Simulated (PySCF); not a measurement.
**CaI: spin, charge, geometry and surroundings**

Aim: change spin, charge, geometry, field or solvent of CaI, one at a time, and compare with the base run.

Computed with PySCF 2.14.0. Level: each script names its method and basis.

3 further runs of the same task are left out: 1 for a known fault of the program, 2 that didn't finish.

**1. The system as given**

CaI: 2 atoms, charge 0, spin multiplicity 2.

Bond lengths: Ca1–I2 2.427 Å.

**2. The run that the others are compared with**

The input, input.py:

```python
from pyscf import gto, scf, mp

mol = gto.M(
    atom='Ca 0 0 0; I 0 0 2.427',
    basis='x2c-svpall',
    charge=0,
    spin=1,
    verbose=4,
)
mf = scf.UHF(mol)
mf = mf.sfx2c1e()
mf.kernel()
mp.MP2(mf).kernel()
mf.dip_moment()
print('orbital energies (hartree):', [e[max(0, n-3):n+3].round(4) for e, n in zip(mf.mo_energy, mol.nelec)])
```

The run is started by

```console
$ OMP_NUM_THREADS=1 python input.py
```

Its log is not repeated here.

Base result: E(SCF) = -7791.649514 Eh, 12 cycles, E(MP2) − E(SCF) = -0.23264 Eh, ⟨S²⟩ = 0.751, μ = 3.14 D (of the SCF density).

The bond length is a typed value, not an optimised one.

**3. Bond 0.5 Å**

Variant 1 changes bond length: 2.427 Å → 0.5 Å.

Edit input.py of step 2 so:

```diff
@@ -3,3 +3,3 @@
 mol = gto.M(
-    atom='Ca 0 0 0; I 0 0 2.427',
+    atom='Ca 0 0 0; I 0 0 0.5',
     basis='x2c-svpall',
```

The run is started by

```console
$ OMP_NUM_THREADS=1 python input.py
```

The log of the run:

```text
PySCF version 2.14.0

[INPUT] verbose = 4
[INPUT] num. atoms = 2
[INPUT] num. electrons = 73
[INPUT] charge = 0
[INPUT] spin (= nelec alpha-beta = 2S) = 1
[INPUT] symmetry False subgroup None
[INPUT] Mole.unit = angstrom
[INPUT] Symbol           X                Y                Z      unit          X                Y                Z       unit  Magmom
[INPUT]  1 Ca     0.000000000000   0.000000000000   0.000000000000 AA    0.000000000000   0.000000000000   0.000000000000 Bohr   0.0
[INPUT]  2 I      0.000000000000   0.000000000000   0.500000000000 AA    0.000000000000   0.000000000000   0.944863062283 Bohr   0.0

nuclear repulsion = 1121.8556871504
number of shells = 6
number of NR pGTOs = 166
number of NR cGTOs = 60
basis = x2c-svpall
ecp = {}

******** <class 'pyscf.x2c.sfx2c1e.sfX2C1eUHF'> ********
method = sfX2C1eUHF
initial guess = minao
damping factor = 0
level_shift factor = 0
DIIS = <class 'pyscf.scf.diis.CDIIS'>
diis_start_cycle = 1
diis_space = 8
diis_damp = 0
SCF conv_tol = 1e-09
SCF conv_tol_grad = None
SCF max_cycles = 50
direct_scf = True
direct_scf_tol = 1e-13
number electrons alpha = 37  beta = 36

******** <class 'pyscf.x2c.sfx2c1e.SpinFreeX2CHelper'> ********
approx = 1e
xuncontract = 1
Set gradient conv threshold to 3.16228e-05
init E= -7797.07775233777
[... the frontier-level lines of each cycle are left out ...]

cycle= 1 E= -7709.36768582064  delta_E= 87.7  |g|= 0.759  |ddm|= 19.5
cycle= 2 E= -7709.60091521684  delta_E= -0.233  |g|= 0.16  |ddm|= 3.13
cycle= 3 E= -7709.61168610923  delta_E= -0.0108  |g|= 0.0288  |ddm|= 0.699
cycle= 4 E= -7709.61266182945  delta_E= -0.000976  |g|= 0.00771  |ddm|= 0.17
cycle= 5 E= -7709.61276034391  delta_E= -9.85e-05  |g|= 0.00149  |ddm|= 0.076
cycle= 6 E= -7709.61276409267  delta_E= -3.75e-06  |g|= 0.000401  |ddm|= 0.0132
cycle= 7 E= -7709.61276431885  delta_E= -2.26e-07  |g|= 0.000134  |ddm|= 0.00385
cycle= 8 E= -7709.61276435729  delta_E= -3.84e-08  |g|= 2.67e-05  |ddm|= 0.00152
cycle= 9 E= -7709.61276435891  delta_E= -1.62e-09  |g|= 6.95e-06  |ddm|= 0.000312
cycle= 10 E= -7709.61276435903  delta_E= -1.16e-10  |g|= 1.45e-06  |ddm|= 7.23e-05
Extra cycle  E= -7709.61276435903  delta_E= -7.28e-12  |g|= 7.29e-07  |ddm|= 7.75e-06
converged SCF energy = -7709.61276435903  <S^2> = 0.76118145  2S+1 = 2.0111504

******** <class 'pyscf.mp.ump2.UMP2'> ********
nocc = (np.int64(37), np.int64(36)), nmo = (60, 60)
E(UMP2) = -7709.75408093963  E_corr = -0.14131658059821
E(SCS-UMP2) = -7709.74542172025  E_corr = -0.132657361221485
E_corr(same-spin) = -0.0426029255727309
E_corr(oppo-spin) = -0.0987136550254787
Dipole moment(X, Y, Z, Debye): -0.00000,  0.00000,  0.87371
orbital energies (hartree): [array([-0.4484, -0.4203, -0.3635,  0.0307,  0.125 ,  0.1702]), array([-0.4395, -0.4392, -0.3435, -0.0065,  0.0323,  0.1345])]
```

It took 2.8 s on 1 thread of Arm Neoverse V1, shared host.

The geometry (0.5 Å) was meant as a poor choice, so the numbers below may not describe CaI as the base run means it. This run: E(SCF) = -7709.612764 Eh, 10 cycles, E(MP2) − E(SCF) = -0.14132 Eh, ⟨S²⟩ = 0.761, μ = 0.87 D (reversed against the base) (of the SCF density).

**4. Bond 3.641 Å**

Variant 2 changes bond length: 2.427 Å → 3.641 Å.

Edit input.py of step 2 so:

```diff
@@ -3,3 +3,3 @@
 mol = gto.M(
-    atom='Ca 0 0 0; I 0 0 2.427',
+    atom='Ca 0 0 0; I 0 0 3.641',
     basis='x2c-svpall',
```

The run is started by

```console
$ OMP_NUM_THREADS=1 python input.py
```

The log of the run:

```text
PySCF version 2.14.0

[INPUT] verbose = 4
[INPUT] num. atoms = 2
[INPUT] num. electrons = 73
[INPUT] charge = 0
[INPUT] spin (= nelec alpha-beta = 2S) = 1
[INPUT] symmetry False subgroup None
[INPUT] Mole.unit = angstrom
[INPUT] Symbol           X                Y                Z      unit          X                Y                Z       unit  Magmom
[INPUT]  1 Ca     0.000000000000   0.000000000000   0.000000000000 AA    0.000000000000   0.000000000000   0.000000000000 Bohr   0.0
[INPUT]  2 I      0.000000000000   0.000000000000   3.641000000000 AA    0.000000000000   0.000000000000   6.880492819541 Bohr   0.0

nuclear repulsion = 154.058732099753
number of shells = 6
number of NR pGTOs = 166
number of NR cGTOs = 60
basis = x2c-svpall
ecp = {}

******** <class 'pyscf.x2c.sfx2c1e.sfX2C1eUHF'> ********
method = sfX2C1eUHF
initial guess = minao
damping factor = 0
level_shift factor = 0
DIIS = <class 'pyscf.scf.diis.CDIIS'>
diis_start_cycle = 1
diis_space = 8
diis_damp = 0
SCF conv_tol = 1e-09
SCF conv_tol_grad = None
SCF max_cycles = 50
direct_scf = True
direct_scf_tol = 1e-13
number electrons alpha = 37  beta = 36

******** <class 'pyscf.x2c.sfx2c1e.SpinFreeX2CHelper'> ********
approx = 1e
xuncontract = 1
Set gradient conv threshold to 3.16228e-05
init E= -7791.38123721394
[... the frontier-level lines of each cycle are left out ...]

cycle= 1 E= -7791.62474023173  delta_E= -0.244  |g|= 0.165  |ddm|= 1.25
cycle= 2 E= -7791.65787646281  delta_E= -0.0331  |g|= 0.0756  |ddm|= 0.671
cycle= 3 E= -7791.66250326333  delta_E= -0.00463  |g|= 0.0195  |ddm|= 0.169
cycle= 4 E= -7791.66407142102  delta_E= -0.00157  |g|= 0.00799  |ddm|= 0.131
cycle= 5 E= -7791.66445584022  delta_E= -0.000384  |g|= 0.00339  |ddm|= 0.0758
cycle= 6 E= -7791.66451416684  delta_E= -5.83e-05  |g|= 0.00182  |ddm|= 0.0235
cycle= 7 E= -7791.66453973189  delta_E= -2.56e-05  |g|= 0.000829  |ddm|= 0.0184
cycle= 8 E= -7791.6645451447  delta_E= -5.41e-06  |g|= 0.000202  |ddm|= 0.0103
cycle= 9 E= -7791.66454534225  delta_E= -1.98e-07  |g|= 4.5e-05  |ddm|= 0.00198
cycle= 10 E= -7791.66454534858  delta_E= -6.33e-09  |g|= 1.92e-05  |ddm|= 0.000274
cycle= 11 E= -7791.6645453504  delta_E= -1.82e-09  |g|= 9.66e-06  |ddm|= 0.000144
cycle= 12 E= -7791.66454535096  delta_E= -5.66e-10  |g|= 4.53e-06  |ddm|= 8.23e-05
Extra cycle  E= -7791.66454535103  delta_E= -6.91e-11  |g|= 3.25e-06  |ddm|= 1.75e-05
converged SCF energy = -7791.66454535103  <S^2> = 0.75184711  2S+1 = 2.0018463

******** <class 'pyscf.mp.ump2.UMP2'> ********
nocc = (np.int64(37), np.int64(36)), nmo = (60, 60)
E(UMP2) = -7791.89027734413  E_corr = -0.225731993098291
E(SCS-UMP2) = -7791.87340024546  E_corr = -0.208854894424272
E_corr(same-spin) = -0.0715655738003959
E_corr(oppo-spin) = -0.154166419297895
Dipole moment(X, Y, Z, Debye): -0.00000,  0.00000, -9.19102
orbital energies (hartree): [array([-0.2893, -0.2893, -0.2495,  0.0273,  0.0273,  0.0443]), array([-0.3018, -0.2884, -0.2884, -0.0246,  0.0813,  0.0813])]
```

Run time: 2.5 s. Hardware: 1 thread of Arm Neoverse V1, shared host.

Outcome: E(SCF) = -7791.664545 Eh (-0.4090 eV from the base), 12 cycles, E(MP2) − E(SCF) = -0.22573 Eh, ⟨S²⟩ = 0.752, μ = 9.19 D (of the SCF density).

**5. Sextet**

Variant 3 changes spin (2S): 1 → 5.

Edit input.py of step 2 so:

```diff
@@ -6,3 +6,3 @@
     charge=0,
-    spin=1,
+    spin=5,
     verbose=4,
```

The run is started by

```console
$ OMP_NUM_THREADS=1 python input.py
```

The log of the run:

```text
PySCF version 2.14.0

[INPUT] verbose = 4
[INPUT] num. atoms = 2
[INPUT] num. electrons = 73
[INPUT] charge = 0
[INPUT] spin (= nelec alpha-beta = 2S) = 5
[INPUT] symmetry False subgroup None
[INPUT] Mole.unit = angstrom
[INPUT] Symbol           X                Y                Z      unit          X                Y                Z       unit  Magmom
[INPUT]  1 Ca     0.000000000000   0.000000000000   0.000000000000 AA    0.000000000000   0.000000000000   0.000000000000 Bohr   0.0
[INPUT]  2 I      0.000000000000   0.000000000000   2.427000000000 AA    0.000000000000   0.000000000000   4.586365304319 Bohr   0.0

nuclear repulsion = 231.119836660569
number of shells = 6
number of NR pGTOs = 166
number of NR cGTOs = 60
basis = x2c-svpall
ecp = {}

******** <class 'pyscf.x2c.sfx2c1e.sfX2C1eUHF'> ********
method = sfX2C1eUHF
initial guess = minao
damping factor = 0
level_shift factor = 0
DIIS = <class 'pyscf.scf.diis.CDIIS'>
diis_start_cycle = 1
diis_space = 8
diis_damp = 0
SCF conv_tol = 1e-09
SCF conv_tol_grad = None
SCF max_cycles = 50
direct_scf = True
direct_scf_tol = 1e-13
number electrons alpha = 39  beta = 34

******** <class 'pyscf.x2c.sfx2c1e.SpinFreeX2CHelper'> ********
approx = 1e
xuncontract = 1
Set gradient conv threshold to 3.16228e-05
init E= -7791.87778120545

[... the frontier-level lines of each cycle are left out ...]

cycle= 1 E= -7790.96056657712  delta_E= 0.917  |g|= 0.313  |ddm|= 8.23

cycle= 2 E= -7791.07336300127  delta_E= -0.113  |g|= 0.119  |ddm|= 2.84

cycle= 3 E= -7791.08596394298  delta_E= -0.0126  |g|= 0.0337  |ddm|= 0.732

cycle= 4 E= -7791.09275756265  delta_E= -0.00679  |g|= 0.0226  |ddm|= 0.738

cycle= 5 E= -7791.09819812478  delta_E= -0.00544  |g|= 0.0194  |ddm|= 0.794

cycle= 6 E= -7791.1034675514  delta_E= -0.00527  |g|= 0.0184  |ddm|= 0.947

cycle= 7 E= -7791.1077872722  delta_E= -0.00432  |g|= 0.0181  |ddm|= 0.883

cycle= 8 E= -7791.11181888974  delta_E= -0.00403  |g|= 0.0181  |ddm|= 0.879

cycle= 9 E= -7791.11125932938  delta_E= 0.00056  |g|= 0.018  |ddm|= 0.122

cycle= 10 E= -7791.11031794033  delta_E= 0.000941  |g|= 0.0164  |ddm|= 0.289

[... 20 lines of further cycles left out ...]
cycle= 21 E= -7791.11610305197  delta_E= 5.61e-06  |g|= 0.000356  |ddm|= 0.0221

cycle= 22 E= -7791.11610040563  delta_E= 2.65e-06  |g|= 0.000192  |ddm|= 0.0113

cycle= 23 E= -7791.11609955835  delta_E= 8.47e-07  |g|= 0.000127  |ddm|= 0.00572

cycle= 24 E= -7791.11609936073  delta_E= 1.98e-07  |g|= 0.000102  |ddm|= 0.00314

cycle= 25 E= -7791.11609921644  delta_E= 1.44e-07  |g|= 7.99e-05  |ddm|= 0.00373

cycle= 26 E= -7791.11609904818  delta_E= 1.68e-07  |g|= 4.13e-05  |ddm|= 0.00583

cycle= 27 E= -7791.11609904409  delta_E= 4.09e-09  |g|= 2.24e-05  |ddm|= 0.00306

cycle= 28 E= -7791.11609905284  delta_E= -8.75e-09  |g|= 1.38e-05  |ddm|= 0.00107

cycle= 29 E= -7791.11609905651  delta_E= -3.67e-09  |g|= 8.83e-06  |ddm|= 0.000694

cycle= 30 E= -7791.11609905749  delta_E= -9.8e-10  |g|= 7.01e-06  |ddm|= 0.000476

Extra cycle  E= -7791.11609905795  delta_E= -4.57e-10  |g|= 7.58e-06  |ddm|= 8.81e-05
converged SCF energy = -7791.11609905795  <S^2> = 8.7578323  2S+1 = 6.0026102

******** <class 'pyscf.mp.ump2.UMP2'> ********
nocc = (np.int64(39), np.int64(34)), nmo = (60, 60)
E(UMP2) = -7791.31116936425  E_corr = -0.195070306303775
E(SCS-UMP2) = -7791.29193543387  E_corr = -0.175836375920356
E_corr(same-spin) = -0.0672092211278932
E_corr(oppo-spin) = -0.127861085175882
Dipole moment(X, Y, Z, Debye):  0.00058,  0.00011,  7.49368
orbital energies (hartree): [array([-0.1819, -0.1231, -0.0864,  0.0833,  0.0965,  0.1177]), array([-1.2029, -0.9234, -0.5112, -0.1654, -0.1558,  0.0391])]
```

It took 3 s on 1 thread of Arm Neoverse V1, shared host.

Result: E(SCF) = -7791.116099 Eh (+14.5150 eV from the base), E(MP2) − E(SCF) = -0.19507 Eh, ⟨S²⟩ = 8.758, μ = 7.49 D (reversed against the base) (of the SCF density).

This is not the lowest spin state: the same input with spin=1 ends 14.51 eV lower.

**6. Charge +1 (triplet)**

Variant 4 changes charge: 0 → 1; spin (2S): 1 → 2.

Edit input.py of step 2 so:

```diff
@@ -5,4 +5,4 @@
     basis='x2c-svpall',
-    charge=0,
-    spin=1,
+    charge=1,
+    spin=2,
     verbose=4,
```

The run is started by

```console
$ OMP_NUM_THREADS=1 python input.py
```

The log of the run:

```text
PySCF version 2.14.0

[INPUT] verbose = 4
[INPUT] num. atoms = 2
[INPUT] num. electrons = 72
[INPUT] charge = 1
[INPUT] spin (= nelec alpha-beta = 2S) = 2
[INPUT] symmetry False subgroup None
[INPUT] Mole.unit = angstrom
[INPUT] Symbol           X                Y                Z      unit          X                Y                Z       unit  Magmom
[INPUT]  1 Ca     0.000000000000   0.000000000000   0.000000000000 AA    0.000000000000   0.000000000000   0.000000000000 Bohr   0.0
[INPUT]  2 I      0.000000000000   0.000000000000   2.427000000000 AA    0.000000000000   0.000000000000   4.586365304319 Bohr   0.0

nuclear repulsion = 231.119836660569
number of shells = 6
number of NR pGTOs = 166
number of NR cGTOs = 60
basis = x2c-svpall
ecp = {}

******** <class 'pyscf.x2c.sfx2c1e.sfX2C1eUHF'> ********
method = sfX2C1eUHF
initial guess = minao
damping factor = 0
level_shift factor = 0
DIIS = <class 'pyscf.scf.diis.CDIIS'>
diis_start_cycle = 1
diis_space = 8
diis_damp = 0
SCF conv_tol = 1e-09
SCF conv_tol_grad = None
SCF max_cycles = 50
direct_scf = True
direct_scf_tol = 1e-13
number electrons alpha = 37  beta = 35

******** <class 'pyscf.x2c.sfx2c1e.SpinFreeX2CHelper'> ********
approx = 1e
xuncontract = 1
Set gradient conv threshold to 3.16228e-05
init E= -7791.87778120545
[... the frontier-level lines of each cycle are left out ...]

cycle= 1 E= -7791.28912761627  delta_E= 0.589  |g|= 0.151  |ddm|= 1.64
cycle= 2 E= -7791.32068436527  delta_E= -0.0316  |g|= 0.0532  |ddm|= 0.673
cycle= 3 E= -7791.32419180592  delta_E= -0.00351  |g|= 0.0177  |ddm|= 0.209
cycle= 4 E= -7791.32505355406  delta_E= -0.000862  |g|= 0.00645  |ddm|= 0.134
cycle= 5 E= -7791.32523937441  delta_E= -0.000186  |g|= 0.00321  |ddm|= 0.0542
cycle= 6 E= -7791.32531351416  delta_E= -7.41e-05  |g|= 0.00189  |ddm|= 0.0295
cycle= 7 E= -7791.32534723585  delta_E= -3.37e-05  |g|= 0.000791  |ddm|= 0.0248
cycle= 8 E= -7791.3253545489  delta_E= -7.31e-06  |g|= 0.000178  |ddm|= 0.0161
cycle= 9 E= -7791.32535478019  delta_E= -2.31e-07  |g|= 4.08e-05  |ddm|= 0.00302
cycle= 10 E= -7791.32535478735  delta_E= -7.16e-09  |g|= 1.48e-05  |ddm|= 0.00042
cycle= 11 E= -7791.32535478836  delta_E= -1.01e-09  |g|= 7.09e-06  |ddm|= 9.11e-05
cycle= 12 E= -7791.32535478871  delta_E= -3.53e-10  |g|= 4.04e-06  |ddm|= 5.45e-05
Extra cycle  E= -7791.32535478879  delta_E= -8e-11  |g|= 3.04e-06  |ddm|= 1.81e-05
converged SCF energy = -7791.32535478879  <S^2> = 2.0061546  2S+1 = 3.0041002

******** <class 'pyscf.mp.ump2.UMP2'> ********
nocc = (np.int64(37), np.int64(35)), nmo = (60, 60)
E(UMP2) = -7791.53348304419  E_corr = -0.208128255404244
E(SCS-UMP2) = -7791.51738058383  E_corr = -0.192025795038352
E_corr(same-spin) = -0.0666093593616238
E_corr(oppo-spin) = -0.14151889604262
Dipole moment(X, Y, Z, Debye):  0.00000, -0.00000,  4.29075
orbital energies (hartree): [array([-0.6586, -0.6372, -0.3713, -0.1017, -0.0932, -0.0832]), array([-1.0788, -0.6352, -0.6166, -0.2871, -0.1411, -0.0495])]
```

Wall time 2.6 s (1 thread of Arm Neoverse V1, shared host).

Outcome: E(SCF) = -7791.325355 Eh (+8.8208 eV from the base), 12 cycles, E(MP2) − E(SCF) = -0.20813 Eh, ⟨S²⟩ = 2.006.

The dipole of an ion depends on the origin.

**7. Bond 2.718 Å**

Variant 5 changes bond length: 2.427 Å → 2.718 Å.

Edit input.py of step 2 so:

```diff
@@ -3,3 +3,3 @@
 mol = gto.M(
-    atom='Ca 0 0 0; I 0 0 2.427',
+    atom='Ca 0 0 0; I 0 0 2.718',
     basis='x2c-svpall',
```

The run is started by

```console
$ OMP_NUM_THREADS=1 python input.py
```

The log of the run:

```text
PySCF version 2.14.0

[INPUT] verbose = 4
[INPUT] num. atoms = 2
[INPUT] num. electrons = 73
[INPUT] charge = 0
[INPUT] spin (= nelec alpha-beta = 2S) = 1
[INPUT] symmetry False subgroup None
[INPUT] Mole.unit = angstrom
[INPUT] Symbol           X                Y                Z      unit          X                Y                Z       unit  Magmom
[INPUT]  1 Ca     0.000000000000   0.000000000000   0.000000000000 AA    0.000000000000   0.000000000000   0.000000000000 Bohr   0.0
[INPUT]  2 I      0.000000000000   0.000000000000   2.718000000000 AA    0.000000000000   0.000000000000   5.136275606568 Bohr   0.0

nuclear repulsion = 206.375218386755
number of shells = 6
number of NR pGTOs = 166
number of NR cGTOs = 60
basis = x2c-svpall
ecp = {}

******** <class 'pyscf.x2c.sfx2c1e.sfX2C1eUHF'> ********
method = sfX2C1eUHF
initial guess = minao
damping factor = 0
level_shift factor = 0
DIIS = <class 'pyscf.scf.diis.CDIIS'>
diis_start_cycle = 1
diis_space = 8
diis_damp = 0
SCF conv_tol = 1e-09
SCF conv_tol_grad = None
SCF max_cycles = 50
direct_scf = True
direct_scf_tol = 1e-13
number electrons alpha = 37  beta = 36

******** <class 'pyscf.x2c.sfx2c1e.SpinFreeX2CHelper'> ********
approx = 1e
xuncontract = 1
Set gradient conv threshold to 3.16228e-05
init E= -7791.66601737134
[... the frontier-level lines of each cycle are left out ...]

cycle= 1 E= -7791.65771533692  delta_E= 0.0083  |g|= 0.145  |ddm|= 1.36
cycle= 2 E= -7791.68417187012  delta_E= -0.0265  |g|= 0.0593  |ddm|= 0.546
cycle= 3 E= -7791.68767829097  delta_E= -0.00351  |g|= 0.0175  |ddm|= 0.167
cycle= 4 E= -7791.68888664555  delta_E= -0.00121  |g|= 0.00701  |ddm|= 0.119
cycle= 5 E= -7791.68916849682  delta_E= -0.000282  |g|= 0.00347  |ddm|= 0.0571
cycle= 6 E= -7791.68924566837  delta_E= -7.72e-05  |g|= 0.00161  |ddm|= 0.0292
cycle= 7 E= -7791.68926726115  delta_E= -2.16e-05  |g|= 0.000678  |ddm|= 0.017
cycle= 8 E= -7791.68927063112  delta_E= -3.37e-06  |g|= 0.00023  |ddm|= 0.00718
cycle= 9 E= -7791.68927093082  delta_E= -3e-07  |g|= 7.02e-05  |ddm|= 0.0025
cycle= 10 E= -7791.68927094875  delta_E= -1.79e-08  |g|= 2.37e-05  |ddm|= 0.000527
cycle= 11 E= -7791.68927095097  delta_E= -2.22e-09  |g|= 7.22e-06  |ddm|= 0.000179
cycle= 12 E= -7791.68927095116  delta_E= -1.89e-10  |g|= 2.58e-06  |ddm|= 4.83e-05
Extra cycle  E= -7791.68927095118  delta_E= -1.82e-11  |g|= 1.49e-06  |ddm|= 7.95e-06
converged SCF energy = -7791.68927095118  <S^2> = 0.75072406  2S+1 = 2.0007239

******** <class 'pyscf.mp.ump2.UMP2'> ********
nocc = (np.int64(37), np.int64(36)), nmo = (60, 60)
E(UMP2) = -7791.91848028877  E_corr = -0.229209337592776
E(SCS-UMP2) = -7791.90054491649  E_corr = -0.211273965303612
E_corr(same-spin) = -0.0735891228550608
E_corr(oppo-spin) = -0.155620214737715
Dipole moment(X, Y, Z, Debye):  0.00000, -0.00000, -4.26289
orbital energies (hartree): [array([-0.3421, -0.3421, -0.217 ,  0.0564,  0.0564,  0.0659]), array([-0.37  , -0.3419, -0.3419,  0.0011,  0.1077,  0.1113])]
```

It took 2.6 s on 1 thread of Arm Neoverse V1, shared host.

This run: E(SCF) = -7791.689271 Eh (-1.0819 eV from the base), 12 cycles, E(MP2) − E(SCF) = -0.22921 Eh, ⟨S²⟩ = 0.751, μ = 4.26 D (of the SCF density).

**8. Comparison**

```
                     run  E(SCF) (hartree)  from base (eV)  cycles  gap, α spin (eV)  SCF dipole (D)              after the SCF
                    base      -7791.649514               0      12              7.35            3.14  MP2 correlation -6.331 eV
bond 0.5 Å (poor choice)      -7709.612764      +2232.3337      10             10.73            0.87  MP2 correlation -3.845 eV
            bond 3.641 Å      -7791.664545         -0.4090      12              7.53            9.19  MP2 correlation -6.142 eV
                  sextet      -7791.116099        +14.5150      30              4.62            7.49  MP2 correlation -5.308 eV
     charge +1 (triplet)      -7791.325355         +8.8208      12              7.34             n/a  MP2 correlation -5.663 eV
            bond 2.718 Å      -7791.689271         -1.0819      12              7.44            4.26  MP2 correlation -6.237 eV
```

In words: Of the runs whose energies can be compared, “bond 0.5 Å” moves the SCF energy most (+2232.334 eV). The sextet solution found lies 14.51 eV above the base doublet at this geometry and level. At the SCF level, going to the triplet with one electron fewer costs 8.82 eV at fixed geometry, which need not be the lowest ionisation. With bond 0.5 Å the frontier gap moves by over 1.5 eV, which can mean another electronic state rather than the bond length alone. Rows marked «poor choice» come from settings spoiled on purpose.
